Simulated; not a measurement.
# Ti4H3: one candidate of a structure search, part 2 of 2

Where does this trial cell of Ti4H3 go when cell and atoms are let free?

DFT PBE, scalar-relativistic, plane waves, PAW.

**4. Spin check on a coarse mesh**

input.yaml reads:

```yaml
crystal:
  lattice:
    - [-2.6629833574, 2.6629833574, 2.6629833574]
    - [2.6629833574, -2.6629833574, 2.6629833574]
    - [2.6629833574, 2.6629833574, -2.6629833574]
  atoms:
    - { symbol: Ti, position: [0.379110568, 0.379110568, 0.379110568], spin: 1.0 }
    - { symbol: Ti, position: [0.0, 0.0, 0.620889432], spin: 1.0 }
    - { symbol: Ti, position: [0.0, 0.620889432, 0.0], spin: 1.0 }
    - { symbol: Ti, position: [0.620889432, 0.0, 0.0], spin: 1.0 }
    - { symbol: H, position: [0.0, 0.5, 0.5] }
    - { symbol: H, position: [0.5, 0.0, 0.5] }
    - { symbol: H, position: [0.5, 0.5, 0.0] }
basis:
  ecutwfc: 420
kpoints:
  mp_grid: { grid: [4, 4, 4] }
hamiltonian:
  xc: pbe
scf:
  occupations: { method: gaussian, width: 0.1 }
  lower_state_search: "off"
output:
  forces: true
  stress: true
  eigenvalues: true
  populations: true
magnetization:
  spin_polarized: true
```

Command:

```bash
dft run input.yaml --threads 1 --pin off --max-ram 2560MiB --backend cpu --events-out ev --progress --plain --runs-dir out
```

What it wrote, cut to the lines that bear on the results:

```text
[...]
SCF converged after 17 iterations
Magnetization: 0.0000 μB (25.5000 up, 25.5000 down)
Absolute magnetization: 0.0000 μB (∫|ρ↑−ρ↓|, with the PAW one-centre terms)
Spin contamination: 0.0000 ħ² per cell (⟨S²⟩ above its minimum at these occupations)
[...]
Free energy (F): -10045.653886 eV
[...]
E sigma→0 (E₀):  -10045.639974 eV
Entropy (-TS):   -0.027823 eV (-3.975 meV/atom)
Fermi energy:    12.936810 eV
[...]
--- Forces (eV/Å), atoms counted from 1 ---
  atom   1  Ti    -0.02544193    -0.02544193    -0.02544193
  atom   2  Ti     0.02544193     0.02544193    -0.02544193
  atom   3  Ti     0.02544193    -0.02544193     0.02544193
  atom   4  Ti    -0.02544193     0.02544193     0.02544193
  atom   5  H     -0.00000000     0.00000000    -0.00000000
  atom   6  H      0.00000000    -0.00000000     0.00000000
  atom   7  H      0.00000000    -0.00000000     0.00000000
[...]
--- Stress (GPa, compression-positive) ---
       -0.238999       0.000000      -0.000000
       -0.000000      -0.238999       0.000000
       -0.000000      -0.000000      -0.238999
  P = ⅓ Tr σ = -0.2390 GPa (-2.390 kbar)
--- Band table (eV; the first three rows and the last of 16) ---
[...]
--- Löwdin populations: 7 sites ---
  site symbol       q [e]    m [muB]
     0     Ti     11.7483     0.0000
     1     Ti     11.7483     0.0000
     2     Ti     11.7483     0.0000
     3     Ti     11.7483     0.0000
     4      H      1.1851    -0.0000
     5      H      1.1851    -0.0000
     6      H      1.1851    -0.0000
  spilling = 0.008851 (of n_electrons = 51.000000)
```

It took 3.8 s on 1 thread of Intel Xeon 6975P-C (Granite Rapids), shared host; peak memory 0.35 GiB.

By site:

```tsv
atom	Löwdin electrons
Ti1	11.75
Ti2	11.75
Ti3	11.75
Ti4	11.75
H5	1.19
H6	1.19
H7	1.19
```

The Löwdin counts miss 0.45 of the 51 electrons, which the atomic orbitals do not span, so they are no charges.

The same cell is solved with trial moments on Ti. The largest site moment that stays is 0.00 μB and the cell's total 0.00 μB. The workflow keeps spin only above 0.25 μB on a site, so the next run goes without spin.

**5. Relaxation on the finer mesh**

The end of the coarse run is made exact in the group found at a tolerance of 0.06 Å and reduced to its primitive cell.

input.yaml reads:

```yaml
crystal:
  lattice:
    - [-2.6629833574, 2.6629833574, 2.6629833574]
    - [2.6629833574, -2.6629833574, 2.6629833574]
    - [2.6629833574, 2.6629833574, -2.6629833574]
  atoms:
    - { symbol: Ti, position: [0.379110568, 0.379110568, 0.379110568] }
    - { symbol: Ti, position: [0.0, 0.0, 0.620889432] }
    - { symbol: Ti, position: [0.0, 0.620889432, 0.0] }
    - { symbol: Ti, position: [0.620889432, 0.0, 0.0] }
    - { symbol: H, position: [0.0, 0.5, 0.5] }
    - { symbol: H, position: [0.5, 0.0, 0.5] }
    - { symbol: H, position: [0.5, 0.5, 0.0] }
basis:
  ecutwfc: 420
kpoints:
  mp_grid: { grid: [10, 10, 10] }
hamiltonian:
  xc: pbe
scf:
  occupations: { method: gaussian, width: 0.1 }
output:
  forces: true
  stress: true
  eigenvalues: true
relax:
  adjacent_minimum: "off"
  f_tol: 0.01
  max_steps: 80
  cell: { stress_tol: 0.05 }
```

Command:

```bash
dft run input.yaml --threads 1 --pin off --max-ram 2560MiB --backend cpu --events-out ev --progress --plain --runs-dir out
```

What it wrote:

```text
Warning: RAYON_NUM_THREADS=1 ignored (pool sized by the plan → 1); use --threads N
[... 9 set-up lines as earlier in the session ...]
Crystal: 7 atoms, lattice volume = 75.538 Å³
Basis set: ecut = 420 eV, 1481 PW (Γ), exchange–correlation on 64×64×64 points (8 copies of the dense FFT grid, shifted against one another)
Bands: 33, of which v1, the nominal top of the filled ones, is band 26 counted from 1 (25 counted from 0)
[... 1 set-up line as earlier in the session ...]
Space group: I-43m (ITA 217), of the structure as read, at distance tolerance 4.2e-5 Å
k-points: 47 of 1000 (time reversal used)
[... 8 set-up lines as earlier in the session ...]
SCF iter   1: F=—  HF=-10045.662880 eV  |F-HF|=—  |Δ(HF+E_count)|=         —  Δρ=8.60e-3  dr2=2.90e-2  ethr=1.77e-3  ⟨swp⟩=4.4  Hψ=6227  notcnv=0
preconditioner: auto → Kerker (q_TF=auto, 2.555 Å⁻¹)  [metal: Δε(μ)=0.023 eV  Ē_g=3.809 eV  σ=0.100 eV  W_gap=0.13  n_scr=18 (ndim 8)  ℏωp=18.6 eV  f_vac=0.000  D(μ)=4.82/eV (n_scr^D=54)]
SCF iter   2: F=—  HF=-10045.659135 eV  |F-HF|=—  |Δ(HF+E_count)|=   3.74e-3  Δρ=4.68e-3  dr2=9.38e-3  ethr=5.70e-5  ⟨swp⟩=1.0  Hψ=1927  notcnv=0
SCF iter   3: F=—  HF=-10045.659552 eV  |F-HF|=—  |Δ(HF+E_count)|=   4.17e-4  Δρ=8.82e-4  dr2=4.35e-4  ethr=1.84e-5  ⟨swp⟩=2.2  Hψ=1926  notcnv=0
SCF iter   4: F=—  HF=-10045.659595 eV  |F-HF|=—  |Δ(HF+E_count)|=   4.25e-5  Δρ=2.13e-4  dr2=3.73e-5  ethr=8.53e-7  ⟨swp⟩=2.2  Hψ=1934  notcnv=0
SCF iter   5: F=—  HF=-10045.659621 eV  |F-HF|=—  |Δ(HF+E_count)|=   2.66e-5  Δρ=5.91e-5  dr2=1.95e-6  ethr=7.31e-8  ⟨swp⟩=3.0  Hψ=2849  notcnv=0
SCF iter   6: F=-10045.659621 eV  HF=-10045.659621 eV  |F-HF|=1.16e-8  |Δ(HF+E_count)|=   2.27e-8  Δρ=1.09e-5  dr2=4.58e-8  ethr=1.96e-10  ⟨swp⟩=6.9  Hψ=6059  notcnv=0
SCF 1 converged in 6 iterations: F = -10045.659621 eV  dr2 = 4.58e-8
relax step   1: F+E_penalty+E_count = -10045.65962115 eV  Δ(F+E_penalty+E_count) = +0.000e0 eV  max|allowed force component| = 9.582e-2 eV/Å  Δτ_max = 0.0000 Å  P = -0.340 GPa  Ω = 75.538 Å³  (6 SCF iters, dr2 threshold 1.00e-7 eV, accepted)
Crystal: 7 atoms, lattice volume = 75.251 Å³
[... 2 set-up lines as earlier in the session ...]
iter 1 solved again at ethr=2.81e-5 eV; its pass at ethr=3.10e-3 eV (dr2=1.43e-2 eV) is discarded
SCF iter   1: F=—  HF=-10045.669306 eV  |F-HF|=—  |Δ(HF+E_count)|=         —  Δρ=4.26e-3  dr2=1.43e-2  ethr=2.81e-5  ⟨swp⟩=1.2  Hψ=7199  notcnv=0
preconditioner: auto → Kerker (q_TF=auto, 2.557 Å⁻¹)  [metal: Δε(μ)=0.036 eV  Ē_g=3.824 eV  σ=0.100 eV  W_gap=0.20  n_scr=18 (ndim 8)  ℏωp=18.7 eV  f_vac=0.000  D(μ)=4.41/eV (n_scr^D=42)]
SCF iter   2: F=—  HF=-10045.666831 eV  |F-HF|=—  |Δ(HF+E_count)|=   2.48e-3  Δρ=2.41e-3  dr2=5.69e-3  ethr=2.80e-5  ⟨swp⟩=1.0  Hψ=1552  notcnv=0
SCF iter   3: F=—  HF=-10045.665379 eV  |F-HF|=—  |Δ(HF+E_count)|=   1.45e-3  Δρ=2.93e-4  dr2=1.03e-4  ethr=1.12e-5  ⟨swp⟩=2.0  Hψ=1843  notcnv=0
SCF iter   4: F=—  HF=-10045.665381 eV  |F-HF|=—  |Δ(HF+E_count)|=   1.25e-6  Δρ=1.03e-4  dr2=5.13e-6  ethr=2.02e-7  ⟨swp⟩=2.0  Hψ=1947  notcnv=0
iter 5 did not close the SCF: its close was put off for the readings that it lacked (scf_convergence_deferred on its scf_iter line)
SCF iter   5: F=-10045.665381 eV  HF=-10045.665381 eV  |F-HF|=1.16e-7  |Δ(HF+E_count)|=   1.42e-7  Δρ=1.91e-5  dr2=2.84e-7  ethr=1.01e-8  ⟨swp⟩=2.7  Hψ=2466  notcnv=0
SCF iter   6: F=-10045.665381 eV  HF=-10045.665381 eV  |F-HF|=1.18e-8  |Δ(HF+E_count)|=   3.57e-8  Δρ=6.20e-6  dr2=1.92e-8  ethr=5.56e-10  ⟨swp⟩=2.3  Hψ=5384  notcnv=0
the search or the solves at the SCF's close seem to have found levels that the self-consistency loop had missed (the run counts 1). By its estimate they hold under 1e-12 electrons; where the run keeps them, the occupations were computed again with them
SCF 2 converged in 6 iterations: F = -10045.665381 eV  dr2 = 1.92e-8
relax step   2: F+E_penalty+E_count = -10045.66538075 eV  Δ(F+E_penalty+E_count) = -5.760e-3 eV  max|allowed force component| = 4.525e-2 eV/Å  Δτ_max = 0.0280 Å  P = +0.531 GPa  Ω = 75.251 Å³  energy of the carried Pulay correction = +1.528e-4 eV  (6 SCF iters, dr2 threshold 5.74e-7 eV, accepted)
Crystal: 7 atoms, lattice volume = 75.598 Å³
iter 1 solved again at ethr=3.15e-6 eV; its pass at ethr=3.10e-3 eV (dr2=1.60e-3 eV) is discarded
SCF iter   1: F=—  HF=-10045.667143 eV  |F-HF|=—  |Δ(HF+E_count)|=         —  Δρ=1.30e-3  dr2=1.53e-3  ethr=3.15e-6  ⟨swp⟩=2.3  Hψ=7416  notcnv=0
preconditioner: auto → Kerker (q_TF=auto, 2.555 Å⁻¹)  [metal: Δε(μ)=0.024 eV  Ē_g=3.807 eV  σ=0.100 eV  W_gap=0.13  n_scr=18 (ndim 8)  ℏωp=18.6 eV  f_vac=0.000  D(μ)=4.57/eV (n_scr^D=42)]
SCF iter   2: F=—  HF=-10045.666875 eV  |F-HF|=—  |Δ(HF+E_count)|=   2.68e-4  Δρ=7.35e-4  dr2=5.94e-4  ethr=3.00e-6  ⟨swp⟩=1.1  Hψ=1554  notcnv=0
SCF iter   3: F=—  HF=-10045.666736 eV  |F-HF|=—  |Δ(HF+E_count)|=   1.40e-4  Δρ=1.04e-4  dr2=1.38e-5  ethr=1.17e-6  ⟨swp⟩=2.0  Hψ=1834  notcnv=0
SCF iter   4: F=—  HF=-10045.666732 eV  |F-HF|=—  |Δ(HF+E_count)|=   4.00e-6  Δρ=3.61e-5  dr2=7.16e-7  ethr=2.70e-8  ⟨swp⟩=2.0  Hψ=1870  notcnv=0
iter 5 did not close the SCF: its close was put off for the readings that it lacked (scf_convergence_deferred on its scf_iter line)
SCF iter   5: F=-10045.666732 eV  HF=-10045.666732 eV  |F-HF|=1.08e-8  |Δ(HF+E_count)|=   2.45e-8  Δρ=6.61e-6  dr2=3.12e-8  ethr=1.40e-9  ⟨swp⟩=2.0  Hψ=2011  notcnv=0
SCF iter   6: F=-10045.666732 eV  HF=-10045.666732 eV  |F-HF|=3.84e-10  |Δ(HF+E_count)|=   5.36e-9  Δρ=1.49e-6  dr2=1.23e-9  ethr=6.12e-11  ⟨swp⟩=1.4  Hψ=4336  notcnv=0
SCF 3 converged in 6 iterations: F = -10045.666732 eV  dr2 = 1.23e-9
relax step   3: F+E_penalty+E_count = -10045.66673165 eV  Δ(F+E_penalty+E_count) = -1.351e-3 eV  max|allowed force component| = 4.224e-3 eV/Å  Δτ_max = 0.0080 Å  P = -0.140 GPa  Ω = 75.598 Å³  energy of the carried Pulay correction = -3.192e-5 eV  (6 SCF iters, dr2 threshold 7.00e-7 eV, accepted)
Crystal: 7 atoms, lattice volume = 75.510 Å³
iter 1 solved again at ethr=3.32e-8 eV; its pass at ethr=3.10e-3 eV (dr2=1.69e-5 eV) is discarded
SCF iter   1: F=—  HF=-10045.666808 eV  |F-HF|=—  |Δ(HF+E_count)|=         —  Δρ=1.25e-4  dr2=1.68e-5  ethr=3.32e-8  ⟨swp⟩=2.3  Hψ=8096  notcnv=0
preconditioner: auto → Kerker (q_TF=auto, 2.556 Å⁻¹)  [metal: Δε(μ)=0.020 eV  Ē_g=3.812 eV  σ=0.100 eV  W_gap=0.11  n_scr=18 (ndim 8)  ℏωp=18.6 eV  f_vac=0.000  D(μ)=4.53/eV (n_scr^D=42)]
SCF iter   2: F=—  HF=-10045.666826 eV  |F-HF|=—  |Δ(HF+E_count)|=   1.79e-5  Δρ=7.16e-5  dr2=6.54e-6  ethr=3.30e-8  ⟨swp⟩=1.1  Hψ=1558  notcnv=0
SCF iter   3: F=—  HF=-10045.666824 eV  |F-HF|=—  |Δ(HF+E_count)|=   1.80e-6  Δρ=1.21e-5  dr2=1.59e-7  ethr=1.28e-8  ⟨swp⟩=2.0  Hψ=1831  notcnv=0
iter 4 did not close the SCF: its close was put off for the readings that it lacked (scf_convergence_deferred on its scf_iter line)
SCF iter   4: F=-10045.666824 eV  HF=-10045.666824 eV  |F-HF|=3.69e-9  |Δ(HF+E_count)|=   4.99e-8  Δρ=3.78e-6  dr2=1.10e-8  ethr=3.11e-10  ⟨swp⟩=2.0  Hψ=1874  notcnv=0
iter 5 did not close the SCF: its close was put off for the readings that it lacked (scf_convergence_deferred on its scf_iter line)
SCF iter   5: F=-10045.666824 eV  HF=-10045.666824 eV  |F-HF|=3.20e-10  |Δ(HF+E_count)|=  7.42e-10  Δρ=1.20e-6  dr2=7.73e-10  ethr=2.16e-11  ⟨swp⟩=2.0  Hψ=1996  notcnv=0
SCF iter   6: F=-10045.666824 eV  HF=-10045.666824 eV  |F-HF|=1.46e-11  |Δ(HF+E_count)|=  1.53e-10  Δρ=2.32e-7  dr2=3.72e-11  ethr=1.52e-12  ⟨swp⟩=1.0  Hψ=4302  notcnv=0
SCF 4 converged in 6 iterations: F = -10045.666824 eV  dr2 = 3.72e-11
relax step   4: F+E_penalty+E_count = -10045.66682430 eV  Δ(F+E_penalty+E_count) = -9.265e-5 eV  max|allowed force component| = 6.440e-5 eV/Å  Δτ_max = 0.0005 Å  P = +0.005 GPa  Ω = 75.510 Å³  energy of the carried Pulay correction = +1.513e-5 eV  (6 SCF iters, dr2 threshold 4.92e-8 eV, accepted)
[... 1 set-up line as earlier in the session ...]
iter 1 solved again at ethr=3.65e-8 eV; its pass at ethr=3.10e-3 eV (dr2=1.86e-5 eV) is discarded
SCF iter   1: F=—  HF=-10045.666794 eV  |F-HF|=—  |Δ(HF+E_count)|=         —  Δρ=3.57e-7  dr2=1.05e-10  ethr=3.65e-8  ⟨swp⟩=3.1  Hψ=9799  notcnv=0
eigensolver tolerance schedule: the retry pair's looser diagonalisation over-reported the residual by 177905.97 of it (diagonalisation noise at an unbounded share of the residual, at the tolerance the schedule requests for it); recorded, not acted on — ethr = c·dr2/N_el stays at c = 1.0e-1
preconditioner: auto → Kerker (q_TF=auto, 2.556 Å⁻¹)  [metal: Δε(μ)=0.020 eV  Ē_g=3.811 eV  σ=0.100 eV  W_gap=0.11  n_scr=18 (ndim 8)  ℏωp=18.6 eV  f_vac=0.000  D(μ)=4.53/eV (n_scr^D=42)]
SCF iter   2: F=—  HF=-10045.666824 eV  |F-HF|=—  |Δ(HF+E_count)|=   3.01e-5  Δρ=1.63e-7  dr2=1.26e-11  ethr=1.00e-12  ⟨swp⟩=3.0  Hψ=2961  notcnv=0
iter 3 did not close the SCF: its close was put off for the readings that it lacked (scf_convergence_deferred on its scf_iter line)
SCF iter   3: F=-10045.666824 eV  HF=-10045.666824 eV  |F-HF|=3.64e-12  |Δ(HF+E_count)|=  3.64e-12  Δρ=9.33e-8  dr2=4.49e-12  ethr=1.00e-12  ⟨swp⟩=1.0  Hψ=1551  notcnv=0
iter 4 did not close the SCF: its close was put off for the readings that it lacked (scf_convergence_deferred on its scf_iter line)
SCF iter   4: F=-10045.666824 eV  HF=-10045.666824 eV  |F-HF|=0.00e0  |Δ(HF+E_count)|=    0.00e0  Δρ=1.34e-8  dr2=1.51e-13  ethr=1.00e-12  ⟨swp⟩=1.0  Hψ=1551  notcnv=0
iter 5 did not close the SCF: its close was put off for the readings that it lacked (scf_convergence_deferred on its scf_iter line)
SCF iter   5: F=-10045.666824 eV  HF=-10045.666824 eV  |F-HF|=0.00e0  |Δ(HF+E_count)|=  1.82e-12  Δρ=7.30e-9  dr2=3.01e-14  ethr=1.00e-12  ⟨swp⟩=1.0  Hψ=1551  notcnv=0
iter 6 did not close the SCF: its close was put off for the readings that it lacked (scf_convergence_deferred on its scf_iter line)
SCF iter   6: F=-10045.666824 eV  HF=-10045.666824 eV  |F-HF|=0.00e0  |Δ(HF+E_count)|=  1.82e-12  Δρ=3.21e-9  dr2=6.44e-15  ethr=1.00e-12  ⟨swp⟩=1.0  Hψ=1551  notcnv=0
SCF iter   7: F=-10045.666824 eV  HF=-10045.666824 eV  |F-HF|=0.00e0  |Δ(HF+E_count)|=  3.64e-12  Δρ=1.30e-9  dr2=1.03e-15  ethr=1.00e-12  ⟨swp⟩=1.0  Hψ=3302  notcnv=0
SCF 5 converged in 7 iterations: F = -10045.666824 eV  dr2 = 1.03e-15
relax step   5: F+E_penalty+E_count = -10045.66682430 eV  Δ(F+E_penalty+E_count) = -1.455e-11 eV  max|allowed force component| = 6.460e-5 eV/Å  Δτ_max = 0.0000 Å  P = +0.005 GPa  Ω = 75.510 Å³  stress off target by 5.04e-3 GPa  SCF on the basis re-selected at this cell (its energy is not comparable with the rows above)  (7 SCF iters)
basis re-selected at this cell: Δ(F+E_penalty+E_count) = -1.455e-11 eV, ΔP = +0.000 GPa vs the last step (what re-selecting the basis moved, of the pressure what is left beyond the Pulay correction that the steps carried, after the strain that the cell walked since its last selection, with what the two solves' SCF thresholds leave and, on support functions, any second-order correction that the steps lacked; it is no measure of the basis error at this ecutwfc). This SCF's stress stands 5.04e-3 GPa from its target on what of the cell is left free (relax.cell.stress_tol is 5.00e-2 GPa) and its largest allowed force component is 6.46e-5 eV/Å (relax.f_tol is 1.00e-2 eV/Å): within both
SCF converged after 7 iterations
Free energy (F): -10045.666824 eV
Harris-Foulkes:  -10045.666824 eV  (|F-HF|=0.00e0)
Internal energy: -10045.644166 eV  (E = F + TS)
E sigma→0 (E₀):  -10045.655495 eV
Entropy (-TS):   -0.022658 eV (-3.237 meV/atom)
Fermi energy:    12.955948 eV
--- Per-component energies (eV) ---
  E_band       = -632.176726
  E_kinetic    = 1134.242556
  E_local      = -3400.867062  (includes V_loc(G=0)·N_el)
  E_nonlocal   = 39.398322
  E_hartree    = 1404.088649
  E_xc         = -418.065494
  E_vxc        = -524.496275  (∫ρ·V_xc dr)
  E_paw        = -4193.899368  (= ΣΔE_a)
  E_vpaw       = -688.629071  (= ΣTr[D̂ρ^β])
  E_aug_tail   = -0.002492  (compensation charges beyond the density's cutoff)
  E_ewald      = -4610.539277
  E_smearing   = -0.022658  (= −TS)
  E_closure    = 0.000000  (closes the sum)
  Σ components = -10045.666824   (vs F -10045.666824, Δ=0.00e0)
--- Forces (eV/Å), atoms counted from 1 ---
  atom   1  Ti    -0.00006460    -0.00006460    -0.00006460
  atom   2  Ti     0.00006460     0.00006460    -0.00006460
  atom   3  Ti     0.00006460    -0.00006460     0.00006460
  atom   4  Ti    -0.00006460     0.00006460     0.00006460
  atom   5  H     -0.00000000    -0.00000000    -0.00000000
  atom   6  H     -0.00000000    -0.00000000     0.00000000
  atom   7  H     -0.00000000     0.00000000     0.00000000
  max |Σ_I F_I| component: 2.71e-17 eV/Å
--- Stress (GPa, compression-positive) ---
        0.005042      -0.000000      -0.000000
       -0.000000       0.005042      -0.000000
       -0.000000      -0.000000       0.005042
  P = ⅓ Tr σ = 0.0050 GPa (0.050 kbar)
--- Band table (eV; the first three rows and the last of 47) ---
  k-point 0: bands = ["-43.7635", "-43.5880", "-43.5880", "-43.5880", "-20.2109", "-20.2109", "-20.2109", "-20.0840", "-20.0840", "-20.0840", "-19.9137", "-19.7986", "-19.7986", "-19.6138", "-19.6138", "-19.6138", "4.1463", "7.5659", "7.5659", "10.5356", "12.1306", "12.1306", "12.1306", "13.2789", "13.2789", "13.5034", "13.5034", "13.5034", "14.1992", "14.1992", "14.1992", "14.8831", "14.8831"]
  k-point 1: bands = ["-43.7588", "-43.5909", "-43.5898", "-43.5881", "-20.2196", "-20.2181", "-20.2098", "-20.0824", "-20.0752", "-20.0623", "-19.9012", "-19.8109", "-19.7974", "-19.6311", "-19.6162", "-19.6151", "4.2543", "7.5587", "7.5876", "10.5063", "12.0756", "12.1206", "12.1750", "13.0906", "13.1237", "13.2944", "13.4402", "13.5242", "14.1463", "14.3786", "14.3836", "14.8595", "14.9315"]
  k-point 2: bands = ["-43.7452", "-43.6000", "-43.5943", "-43.5883", "-20.2363", "-20.2332", "-20.2001", "-20.0764", "-20.0516", "-20.0134", "-19.8776", "-19.8435", "-19.7920", "-19.6761", "-19.6238", "-19.6212", "4.5667", "7.5043", "7.6440", "10.4524", "11.9012", "12.0807", "12.2366", "12.6984", "12.7601", "13.0927", "13.4804", "13.6739", "14.0116", "14.4769", "14.5427", "14.7524", "15.0490"]
  k-point 46: bands = ["-43.6459", "-43.6459", "-43.6459", "-43.5903", "-20.3134", "-20.2888", "-20.2888", "-20.0596", "-20.0596", "-20.0596", "-19.7076", "-19.7076", "-19.7076", "-19.6891", "-19.6891", "-19.6891", "7.1325", "7.1325", "9.0653", "10.2408", "10.2408", "10.2408", "12.1178", "12.1178", "12.1178", "12.7145", "13.6522", "13.6522", "13.6522", "14.3256", "14.3256", "14.4193", "14.4193"]
--- Relaxed structure (4 steps of the walk, 4 accepted, 1 SCFs on fresh bases) ---
  F+E_penalty+E_count = -10045.66682430 eV   max|allowed force component| = 6.460e-5 eV/Å   (the final SCF, on the basis selected at the relaxed cell)
  cell:  # Å, volume = 75.5095 Å³
    - [-2.662648792040994, 2.662648792040994, 2.662648792040994]
    - [2.662648792040994, -2.662648792040994, 2.662648792040994]
    - [2.662648792040994, 2.662648792040994, -2.662648792040994]
  atoms:
    - { symbol: Ti, position: [0.37466016614897935, 0.37466016614897935, 0.37466016614897935] }
    - { symbol: Ti, position: [0.0, 0.0, 0.6253398338510205] }
    - { symbol: Ti, position: [0.0, 0.6253398338510205, 0.0] }
    - { symbol: Ti, position: [0.6253398338510205, 0.0, 0.0] }
    - { symbol: H, position: [-1.6285526824231633e-19, 0.5, 0.5] }
    - { symbol: H, position: [0.5, 2.3265038320330916e-19, 0.5] }
    - { symbol: H, position: [0.5, 0.5, 2.093853448829783e-19] }
```

It took 26 s on 1 thread of Intel Xeon 6975P-C (Granite Rapids), shared host; peak memory 0.41 GiB.

Step by step:

```csv
step,E - E(step 1) (eV/cell),largest force component (eV/Å),pressure (GPa),volume (Å³)
1,0.0000,0.0958,-0.34,75.54
2,-0.0058,0.0452,0.53,75.25
3,-0.0071,0.0042,-0.14,75.60
4,-0.0072,0.0001,0.00,75.51
5,-0.0072,0.0001,0.01,75.51
```

Step 1 is the start. Step 5 repeats the geometry before it on a plane-wave basis chosen anew for that cell, so its energy need not be comparable with the rows above.

Lengths and angles in the start's conventional setting:

|  | before | after | change |
| --- | --- | --- | --- |
| a (Å) | 5.326 | 5.325 | 0.0 % |
| b (Å) | 5.326 | 5.325 | 0.0 % |
| c (Å) | 5.326 | 5.325 | 0.0 % |
| volume (Å³/atom) | 10.79 | 10.79 | 0.0 % |
| shortest distance (Å) | 2.185 | 2.182 | -0.1 % |
| space group (0.01 Å) | I-43m | I-43m | same |

Forces and stress were held to the start's 24 operations: a distortion of lower symmetry was not tested.

**6. What came out**

This closing draws on all 2 parts. Changes of volume or cell count from the first structure of part 1.

| quantity | value |
| --- | --- |
| symmetry at the end (tolerance 0.05 Å) | space group I-43m (No. 217) |
| conventional cell | a = 5.325 Å, b = 5.325 Å, c = 5.325 Å, α = 90.00°, β = 90.00°, γ = 90.00° |
| volume | 10.79 Å³/atom |
| energy over the elements (uncorrected; H, N, O, F and Cl as molecules) | +0.09 eV/atom |
| gap on the mesh | none (metal) |

The space group I-43m (No. 217) is kept, and the volume per atom shrinks by 18.2 % from the first guess. The formation energy is positive, so the separate elements lie lower. No finished test with a distortion of lower symmetry is shown, so the end may be a saddle point. Other magnetic orders were not searched.
